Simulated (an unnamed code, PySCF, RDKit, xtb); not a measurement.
**C2H5ClMg: ranking a sample of isomers**

Which of a sample of isomers of C2H5ClMg is the most stable in the gas at 298.15 K, and what are its properties? The sample is small against all isomers, and the most stable one of this formula need not be in it. One structure proposed beforehand is put among the starts (marked given), to see whether the search confirms or beats it.

Plan: many cheap relaxations first (GFN2-xTB), then density-functional screening, relaxation at PBE0-D4/def2-SVP, vibrations and a final energy. The numbers are computed, not measured.

1 further run of the same task is left out (set aside as unsound or not needed).

## (1) Candidates

Isomers were drawn by moving bonds and hydrogen atoms under normal valences; this is a sample, not all of them. O–O, O–halogen and N–halogen bonds and N–N–N chains are not drawn. That gives 1 candidate.

| label | SMILES | spin |
| --- | --- | --- |
| c426 | C[CH2][Mg][Cl] | singlet |

Candidates are built by distance geometry, with a force field where one applies, in up to four conformers (letters a to d). 6 more come from a given structure, shaken or with two atoms exchanged.

## (2) First filter: tight binding

All 8 starts are relaxed the same way. One of them, c794 (given structure with two atoms exchanged), in full:

The input, start.xyz:

```xyz
9
c794
C     -0.517700     0.974600     0.291000
C      1.292600    -2.623000    -3.027000
Cl     0.180100    -0.237000     0.688100
Mg     0.644900    -1.377600    -1.095000
H     -1.494600     0.730400    -0.273800
H     -0.826000     1.632500     1.177300
H      0.096700     1.631300    -0.391800
H      1.158300     0.058000     1.212700
H     -0.445800    -0.835300     1.401400
```

Run with:

```sh
xtb start.xyz --gfn 2 --opt
```

The log of the run, cut to the lines that bear on the results:

```text
* xtb version 6.7.1
[...]
          :  # basis functions                  33          :
[...]
          :  # electrons                        22          :
[...]
          :  Hamiltonian                  GFN2-xTB          :
[...]
          :  net charge                          0          :
          :  unpaired electrons                  0          :
[...]
   *** convergence criteria satisfied after 56 iterations ***
[...]
   *** GEOMETRY OPTIMIZATION CONVERGED AFTER 74 ITERATIONS ***
[...]
   *** convergence criteria satisfied after 4 iterations ***
[...]
         ::                     SUMMARY                     ::
         :::::::::::::::::::::::::::::::::::::::::::::::::::::
         :: total energy             -11.690881202831 Eh    ::
         :: gradient norm              0.000450866690 Eh/a0 ::
         :: HOMO-LUMO gap              0.062344002064 eV    ::
         ::.................................................::
         :: SCC energy               -11.770140575507 Eh    ::
         :: -> isotropic ES            0.052071169305 Eh    ::
         :: -> anisotropic ES         -0.006746417654 Eh    ::
         :: -> anisotropic XC         -0.007526567608 Eh    ::
         :: -> dispersion             -0.004380003341 Eh    ::
         :: repulsion energy           0.079259372676 Eh    ::
         :: add. restraining           0.000000000000 Eh    ::
         :: total charge              -0.000000000000 e     ::
         :::::::::::::::::::::::::::::::::::::::::::::::::::::
[...]
        11        1.5391           -0.2930908              -7.9754 (HOMO)
        12        0.4609           -0.2907997              -7.9131 (LUMO)
[...]
     #   Z          covCN         q      C6AA      α(0)
     1   6          3.566    -0.230    26.116     7.443
     2   6          1.721    -0.275    39.786    10.209
     3  17          1.491    -0.193   105.265    15.697
     4  12          2.241     0.338   108.304    24.264
     5   1          0.925     0.003     3.002     2.710
     6   1          0.926     0.003     3.005     2.711
     7   1          0.925    -0.000     3.066     2.738
     8   1          0.922     0.013     2.848     2.639
     9   1          0.844     0.342     0.603     1.217
[...]
     #   Z sym  total        # sym  WBO       # sym  WBO       # sym  WBO
 ---------------------------------------------------------------------------
     1   6      3.681 --     7      0.970     5      0.965     6      0.957
                             4      0.668     2      0.113
     2   6      1.953 --     8      0.962     4      0.866     1      0.113
     3  17      1.128 --     9      0.853     4      0.266
     4  12      1.949 --     2      0.866     1      0.668     3      0.266
     5   1      0.996 --     1      0.965
     6   1      0.997 --     1      0.957
     7   1      0.998 --     1      0.970
     8   1      0.999 --     2      0.962
     9   1      0.883 --     3      0.853
 ---------------------------------------------------------------------------
[...]
molecular dipole:
                 x           y           z       tot (Debye)
 q only:       -1.308      -1.244       0.597
   full:       -1.177      -0.402      -0.273       3.238
molecular quadrupole (traceless):
[...]
          | TOTAL ENERGY              -11.690881202831 Eh   |
          | GRADIENT NORM               0.000450866690 Eh/α |
          | HOMO-LUMO GAP               0.062344002064 eV   |
           -------------------------------------------------
[...]
```

## (3) Distinct minima at GFN2-xTB

7 of the 8 relaxations converged; 4 ended on a minimum already found. 3 distinct structures remain:

| label | start | SMILES after | spin | energy (kcal/mol) | note |
| --- | --- | --- | --- | --- | --- |
| c426b | drawn | C[CH2][Mg][Cl] | singlet | 0.0 |  |
| c655 | altered | [CH2]C.[Mg][Cl] | triplet | 49.3 | fell apart |
| c794 | altered | [CH][Mg]([CH3])[ClH] ‡ | singlet | 158.2 |  |

‡ marks the bonded skeleton alone, with all bonds drawn single: no Lewis structure was assigned that passes a check against the bond lengths.

GFN2-xTB has no spin polarisation, so it can't rank spin states and is rough for open shells.

## (4) Screening with a density functional

A choice of the minima (the low ones first, few conformers of a pattern, up to a cap) and the lowest that fell apart get a single point at r2SCAN-D4/def2-SVP on the tight-binding geometry, and one at HF/STO-3G for comparison. The lowest singlets are also tried as triplets at the same geometry (label ending in t). The first, c426b:

The input, input.yaml:

```yaml
crystal:
  periodic: [false, false, false]
  atoms:
    - {symbol: C, position_ang: [-2.330463, 2.399054, 0.369657]}
    - {symbol: C, position_ang: [-3.246674, 1.320779, 0.917944]}
    - {symbol: Cl, position_ang: [-3.202725, 0.449787, -2.747170]}
    - {symbol: Mg, position_ang: [-3.645290, -0.004199, -0.679155]}
    - {symbol: H, position_ang: [-2.132126, 3.159740, 1.129674]}
    - {symbol: H, position_ang: [-2.784472, 2.895803, -0.491822]}
    - {symbol: H, position_ang: [-1.371969, 1.976899, 0.057534]}
    - {symbol: H, position_ang: [-2.770869, 0.810276, 1.755750]}
    - {symbol: H, position_ang: [-4.179337, 1.765306, 1.270212]}
basis:
  gaussian:
    orbitals: def2-SVP
hamiltonian:
  xc: {name: r2SCAN}
  dispersion: d4
scf:
  lower_state_search: "off"
output: {orbitals: {seedname: orbitals}}
```

Run with:

```sh
dft run input.yaml --threads 2 --pin off --max-ram 5220MiB --events-out events.jsonl --progress --plain --runs-dir runs
```

The log of the run, cut to the lines that bear on the results:

```text
Warning: RAYON_NUM_THREADS=2 ignored (pool sized by the plan → 2); use --threads N
Functional definition: r2SCAN
  name "r2SCAN"
[...]
980 factors; their error is unknown
[...]
mean field -20113.79351477 eV, -739.1682780490 hartree, gradient 6.5e-6 eV, S^2 0.000000; 0 other end points of the search recorded, 0 dependent functions left out
reference -20113.79352934 eV, -739.1682785844 hartree; 23, 23 occupied and 66, 66 virtual orbitals, 980 factors
Total energy: -20113.83283480 eV, -739.1697230332 hartree
Checks for a lower state left out: stability, starts, cluster_reference, orbital_swaps, neighbouring_geometries, increment
```

Run time: 1.5 s. Hardware: 2 threads of Arm Neoverse V2, shared host.

Relative energies in kcal/mol, each column from its lowest structure that stays in one piece:

| label | SMILES | spin | GFN2-xTB | HF/STO-3G | r2SCAN-D4/def2-SVP |
| --- | --- | --- | --- | --- | --- |
| c426b | C[CH2][Mg][Cl] | singlet | 0.0 | 0.0 | 0.0 |
| c655 | [CH2]C.[Mg][Cl] | triplet | 49.3 | 72.4 | 37.8 |
| c426bt | C[CH2][Mg][Cl] | triplet | – | – | 65.2 |
| c794t | [CH][Mg]([CH3])[ClH] ‡ | triplet | – | – | 144.9 |
| c794 | [CH][Mg]([CH3])[ClH] ‡ | singlet | 158.2 | 220.4 | 173.0 |

‡ marks the bonded skeleton alone, with all bonds drawn single: no Lewis structure was assigned that passes a check against the bond lengths.

## (5) Relaxing the best candidates

3 candidates are relaxed at PBE0-D4/def2-SVP (chosen among the lowest in one piece, with other spins of them). The first, c426b:

The input, input.yaml:

```yaml
crystal:
  periodic: [false, false, false]
  atoms:
    - symbol: C
      position_ang: [-2.330463, 2.399054, 0.369657]
    - symbol: C
      position_ang: [-3.246674, 1.320779, 0.917944]
    - symbol: Cl
      position_ang: [-3.202725, 0.449787, -2.747170]
    - symbol: Mg
      position_ang: [-3.645290, -0.004199, -0.679155]
    - symbol: H
      position_ang: [-2.132126, 3.159740, 1.129674]
    - symbol: H
      position_ang: [-2.784472, 2.895803, -0.491822]
    - symbol: H
      position_ang: [-1.371969, 1.976899, 0.057534]
    - symbol: H
      position_ang: [-2.770869, 0.810276, 1.755750]
    - symbol: H
      position_ang: [-4.179337, 1.765306, 1.270212]
basis:
  gaussian: {orbitals: def2-SVP}
hamiltonian: {xc: pbe0, dispersion: d4}
scf: {lower_state_search: off}
relax: {f_tol: 0.003}
```

Run with:

```sh
dft run input.yaml --threads 2 --pin off --max-ram 5220MiB --events-out events.jsonl --progress --plain --runs-dir runs
```

The log of the run, cut to the lines that bear on the results:

```text
Warning: RAYON_NUM_THREADS=2 ignored (pool sized by the plan → 2); use --threads N
[...]
Functional definition: PBE0
  name "PBE0"
[...]
924 factors; integrals over basis functions are off by at most 2.9e-4 eV
[...]
mean field -20107.01719244 eV, -738.9192527963 hartree, gradient 5.2e-6 eV, S^2 0.000000; 0 other end points of the search recorded, 0 dependent functions left out
[...]
reference -20107.01722675 eV, -738.9192540575 hartree; 23, 23 occupied and 66, 66 virtual orbitals, 924 factors
relax step   1: F+E_penalty+E_count = -20107.14915962 eV  Δ(F+E_penalty+E_count) = +0.000e0 eV  max|allowed force component| = 9.416e-1 eV/Å  Δτ_max = 0.0000 Å  (14 SCF iters, accepted)
[...]
relax step   4: F+E_penalty+E_count = -20107.47896452 eV  Δ(F+E_penalty+E_count) = -5.958e-2 eV  max|allowed force component| = 2.961e-1 eV/Å  Δτ_max = 0.1950 Å  (19 SCF iters, accepted)
[...]
Atom 0 at    -2.247725     2.604035     0.632735 Å, force     0.000614     0.001424     0.001416 eV/Å
Atom 1 at    -3.179662     1.392160     0.693445 Å, force    -0.000324    -0.000046     0.000066 eV/Å
Atom 2 at    -3.800089    -0.748087    -2.997028 Å, force    -0.000065    -0.000178    -0.000184 eV/Å
Atom 3 at    -3.478301     0.354472    -1.103716 Å, force     0.000200    -0.000114    -0.000589 eV/Å
Atom 4 at    -2.138618     3.100194     1.613842 Å, force    -0.000456    -0.001177    -0.001334 eV/Å
Atom 5 at    -2.608761     3.375071    -0.068200 Å, force    -0.000150    -0.000483     0.000169 eV/Å
Atom 6 at    -1.230051     2.333418     0.305261 Å, force    -0.000187    -0.000132    -0.000168 eV/Å
Atom 7 at    -2.806620     0.664563     1.437899 Å, force    -0.000071     0.000438     0.000260 eV/Å
Atom 8 at    -4.174098     1.697618     1.068385 Å, force     0.000439     0.000269     0.000365 eV/Å
Dipole moment:     0.057881     0.220218     0.401758 e Å
Checks for a lower state left out: stability, starts, cluster_reference, orbital_swaps, neighbouring_geometries, increment
```

Wall time 16 s (2 threads of Arm Neoverse V2, shared host).

Energy change by step (eV): 0.0000, -0.1854, -0.2702, -0.3298, -0.3814, -0.4220, -0.4513, -0.4663, -0.4721, -0.4734, -0.4734, -0.4735.

After the run. Bond lengths: C1–C2 1.530 Å, C2–Mg4 2.097 Å, Cl3–Mg4 2.214 Å, C1–H5 1.105 Å, C1–H6 1.103 Å, C1–H7 1.103 Å, C2–H8 1.106 Å, C2–H9 1.106 Å. Some angles: C1–C2–Mg4 116.4°, C2–Mg4–Cl3 179.7°, C1–C2–H8 110.0°, C1–C2–H9 110.0°, Mg4–C2–H8 107.4°, Mg4–C2–H9 107.4°, C2–C1–H5 112.4°, C2–C1–H6 112.3°, C2–C1–H7 112.3°, H8–C2–H9 104.9°.

## (6) After refinement

| label | spin | r2SCAN-D4/def2-SVP (kcal/mol) | PBE0-D4/def2-SVP, relaxed (kcal/mol) | time | note |
| --- | --- | --- | --- | --- | --- |
| c426b | singlet | 0.0 | 0.0 | 16 s |  |
| c426bt | triplet | 65.2 | 49.8 | 2.4 min | fell apart ([CH2]C.[Mg][Cl]) |
| c794t | triplet | 144.9 | 81.5 | 3.5 min | rearranged to [CH2][Mg]([CH3])[Cl] ‡ |

‡ marks the bonded skeleton alone, with all bonds drawn single: no Lewis structure was assigned that passes a check against the bond lengths.

c426b: Bond lengths: C1–C2 1.530 Å, C2–Mg4 2.097 Å, Cl3–Mg4 2.214 Å, C1–H5 1.105 Å, C1–H6 1.103 Å, C1–H7 1.103 Å, C2–H8 1.106 Å, C2–H9 1.106 Å. Some angles: C1–C2–Mg4 116.4°, C2–Mg4–Cl3 179.7°, C1–C2–H8 110.0°, C1–C2–H9 110.0°, Mg4–C2–H8 107.4°, Mg4–C2–H9 107.4°, C2–C1–H5 112.4°, C2–C1–H6 112.3°, C2–C1–H7 112.3°, H8–C2–H9 104.9°.

c426bt: Bond lengths: C1–C2 1.481 Å, Cl3–Mg4 2.251 Å, C1–H5 1.109 Å, C1–H6 1.100 Å, C1–H7 1.105 Å, C2–H8 1.096 Å, C2–H9 1.094 Å. Angles: C1–C2–H8 120.5°, C1–C2–H9 120.1°, C2–C1–H5 111.0°, C2–C1–H6 111.5°, C2–C1–H7 112.6°, H8–C2–H9 117.4°, H5–C1–H6 107.1°, H5–C1–H7 105.4°, H6–C1–H7 108.9°.

c794t: Bond lengths: C1–Mg4 2.554 Å, C2–Mg4 2.062 Å, Cl3–Mg4 2.226 Å, C1–H5 1.093 Å, C1–H6 1.093 Å, C1–H7 1.093 Å, C2–H8 1.101 Å, C2–H9 1.102 Å. Some angles: C1–Mg4–C2 96.8°, C1–Mg4–Cl3 99.5°, C2–Mg4–Cl3 163.6°, Mg4–C1–H5 91.2°, Mg4–C1–H6 97.7°, Mg4–C1–H7 97.7°, Mg4–C2–H8 125.5°, Mg4–C2–H9 124.1°, H5–C1–H6 119.5°, H5–C1–H7 119.5°.

## (7) Vibrations and thermal terms

The lowest few in one piece go on as finalists (c426bt drops out). Harmonic vibrations at PBE0-D4/def2-SVP test each finalist and give the zero-point energy and the thermal terms. The first, c426b:

The input, input.yaml:

```yaml
crystal:
  periodic: [false, false, false]
  atoms:
    - {symbol: C, position_ang: [-2.247725, 2.604035, 0.632735]}
    - {symbol: C, position_ang: [-3.179662, 1.392160, 0.693445]}
    - {symbol: Cl, position_ang: [-3.800089, -0.748087, -2.997028]}
    - {symbol: Mg, position_ang: [-3.478301, 0.354472, -1.103716]}
    - {symbol: H, position_ang: [-2.138618, 3.100194, 1.613842]}
    - {symbol: H, position_ang: [-2.608761, 3.375071, -0.068200]}
    - {symbol: H, position_ang: [-1.230051, 2.333418, 0.305261]}
    - {symbol: H, position_ang: [-2.806620, 0.664563, 1.437899]}
    - {symbol: H, position_ang: [-4.174098, 1.697618, 1.068385]}
basis:
  gaussian:
    orbitals: def2-SVP
hamiltonian:
  xc: {name: PBE0}
  dispersion: d4
scf:
  lower_state_search: off
phonons: {}
```

Run with:

```sh
dft run input.yaml --threads 2 --pin off --max-ram 5220MiB --events-out events.jsonl --progress --plain --runs-dir runs
```

The log of the run, cut to the lines that bear on the results:

```text
Warning: RAYON_NUM_THREADS=2 ignored (pool sized by the plan → 2); use --threads N
[... 2 set-up lines as earlier in the session ...]
[...]
920 factors; integrals over basis functions are off by at most 3.3e-4 eV
[...]
mean field -20107.50889781 eV, -738.9373226355 hartree, gradient 7.7e-6 eV, S^2 0.000000; 0 other end points of the search recorded, 0 dependent functions left out
[...]
reference -20107.50893163 eV, -738.9373238785 hartree; 23, 23 occupied and 66, 66 virtual orbitals, 920 factors
[...]
920 factors; integrals over basis functions are off by at most 3.3e-4 eV
mean field -20107.50874100 eV, -738.9373168727 hartree, gradient 2.3e-6 eV, S^2 0.000000; 0 other end points of the search recorded, 0 dependent functions left out
[...]
reference -20107.50877483 eV, -738.9373181160 hartree; 23, 23 occupied and 66, 66 virtual orbitals, 920 factors
[...]
920 factors; integrals over basis functions are off by at most 3.3e-4 eV
[...]
Atom 2 at    -3.800089    -0.748087    -2.997028 Å, force    -0.000081    -0.000153    -0.000199 eV/Å
Atom 3 at    -3.478301     0.354472    -1.103716 Å, force     0.000297    -0.000152    -0.000609 eV/Å
Atom 4 at    -2.138618     3.100194     1.613842 Å, force    -0.000482    -0.001187    -0.001349 eV/Å
Atom 5 at    -2.608761     3.375071    -0.068200 Å, force    -0.000185    -0.000504     0.000195 eV/Å
Atom 6 at    -1.230051     2.333418     0.305261 Å, force    -0.000302    -0.000251    -0.000183 eV/Å
Atom 7 at    -2.806620     0.664563     1.437899 Å, force    -0.000037     0.000457     0.000239 eV/Å
Atom 8 at    -4.174098     1.697618     1.068385 Å, force     0.000485     0.000301     0.000353 eV/Å
Dipole moment:     0.057879     0.220216     0.401757 e Å
Vibrations: 77.66 103.27 219.94 231.12 368.11 558.01 604.72 914.64 948.01 1037.96 1170.18 1241.04 1390.89 1428.72 1468.83 1481.86 3025.84 3037.93 3085.98 3101.86 3123.30 cm⁻¹, zero-point energy 1.774204 eV
Checks for a lower state left out: stability, starts, cluster_reference, orbital_swaps, neighbouring_geometries, increment
```

It took 55 s on 2 threads of Arm Neoverse V2, shared host.

## (8) Thermal terms of the finalists

At 298.15 K and 1 atm, ideal gas, rigid rotor and harmonic oscillator:

| label | SMILES | spin | point group | lowest mode (cm⁻¹) | zero-point (kcal/mol) | G − E (kcal/mol) |
| --- | --- | --- | --- | --- | --- | --- |
| c426b | C[CH2][Mg][Cl] | singlet | Cs | 78 | 40.9 | 21.7 |
| c794t | [CH2][Mg]([CH3])[Cl] ‡ | triplet | Cs | 47 | 34.7 | 12.7 |

‡ marks the bonded skeleton alone, with all bonds drawn single: no Lewis structure was assigned that passes a check against the bond lengths.

## (9) Energies at the top level

Each finalist gets a single point at CCSD(T)/def2-SVP + MP2/def2-TZVPP - MP2/def2-SVP.

c426b, CCSD(T)/def2-SVP:

Changes to input.yaml since step 7:

```diff
@@ -15,7 +15,4 @@
     orbitals: def2-SVP
-hamiltonian:
-  xc: {name: PBE0}
-  dispersion: d4
-scf:
-  lower_state_search: off
-phonons: {}
+correlation:
+  method: ccsd_t
+  frozen_orbitals: {C: 1, Cl: 5, Mg: 1, H: 0}
```

Run with:

```sh
dft run input.yaml --threads 2 --pin off --max-ram 5220MiB --events-out events.jsonl --progress --plain --runs-dir runs
```

The log of the run, cut to the lines that bear on the results:

```text
Warning: RAYON_NUM_THREADS=2 ignored (pool sized by the plan → 2); use --threads N
Functional definition: HF
  name "HF"
[...]
863 factors; integrals over basis functions are off by at most 8.8e-4 eV
[...]
mean field -20069.80892020 eV, -737.5518740122 hartree, gradient 2.9e-6 eV, S^2 0.000000; 0 other end points of the search recorded, 0 dependent functions left out
8 core orbitals not correlated: weight in the atoms' cores, before any rotation towards them, 1.000 or more for the frozen orbitals, at most 0.000 for the correlated occupied ones
reference -20069.80892020 eV, -737.5518740122 hartree; 15, 15 occupied and 66, 66 virtual orbitals, 863 factors
second order -12.56619155 eV of doubles, -0.00000000 eV of singles
cycle   1  -13.40473148 eV  change   -8.4e-1 eV  update   7.1e-2
[...]
cycle   9  -13.77089313 eV  change    5.4e-6 eV  update   1.4e-5
perturbative correction -0.35477446 eV, -0.0130377210 hartree
Total energy: -20083.93458779 eV, -738.0709827215 hartree
```

Wall time 4.2 s (2 threads of Arm Neoverse V2, shared host).

## (10) c426b at MP2/def2-TZVPP

Changes to input.yaml since step 9:

```diff
@@ -13,6 +13,3 @@
 basis:
-  gaussian:
-    orbitals: def2-SVP
-correlation:
-  method: ccsd_t
-  frozen_orbitals: {C: 1, Cl: 5, Mg: 1, H: 0}
+  gaussian: {orbitals: def2-TZVPP}
+correlation: {method: mp2, frozen_orbitals: {C: 1, Cl: 5, Mg: 1, H: 0}}
```

Run with:

```sh
dft run input.yaml --threads 2 --pin off --max-ram 5220MiB --events-out events.jsonl --progress --plain --runs-dir runs
```

The log of the run:

```text
Warning: RAYON_NUM_THREADS=2 ignored (pool sized by the plan → 2); use --threads N
[... 2 set-up lines as earlier in the session ...]
  exchange = exact_x
  correlation = 0
1278 factors; integrals over basis functions are off by at most 9.9e-4 eV
mean field evaluation 1: about -20075.2959 eV, gradient 3.3e1 eV
mean field evaluation 2: about -20075.3833 eV, gradient 3.3e1 eV
mean field evaluation 4: about -20078.2633 eV, gradient 2.9e0 eV
mean field evaluation 8: about -20078.3028 eV, gradient 2.2e-1 eV
mean field -20078.30311254 eV, -737.8640298230 hartree, gradient 5.2e-6 eV, S^2 0.000000; 0 other end points of the search recorded, 0 dependent functions left out
8 core orbitals not correlated: weight in the atoms' cores, before any rotation towards them, 1.000 or more for the frozen orbitals, at most 0.000 for the correlated occupied ones
reference -20078.30311254 eV, -737.8640298230 hartree; 15, 15 occupied and 183, 183 virtual orbitals, 1278 factors
second order -20.27406960 eV of doubles, -0.00000000 eV of singles
Total energy: -20098.57718213 eV, -738.6090881384 hartree
```

Run time: 2.5 s. Hardware: 2 threads of Arm Neoverse V2, shared host.

(Continued in part 2 of 2.)
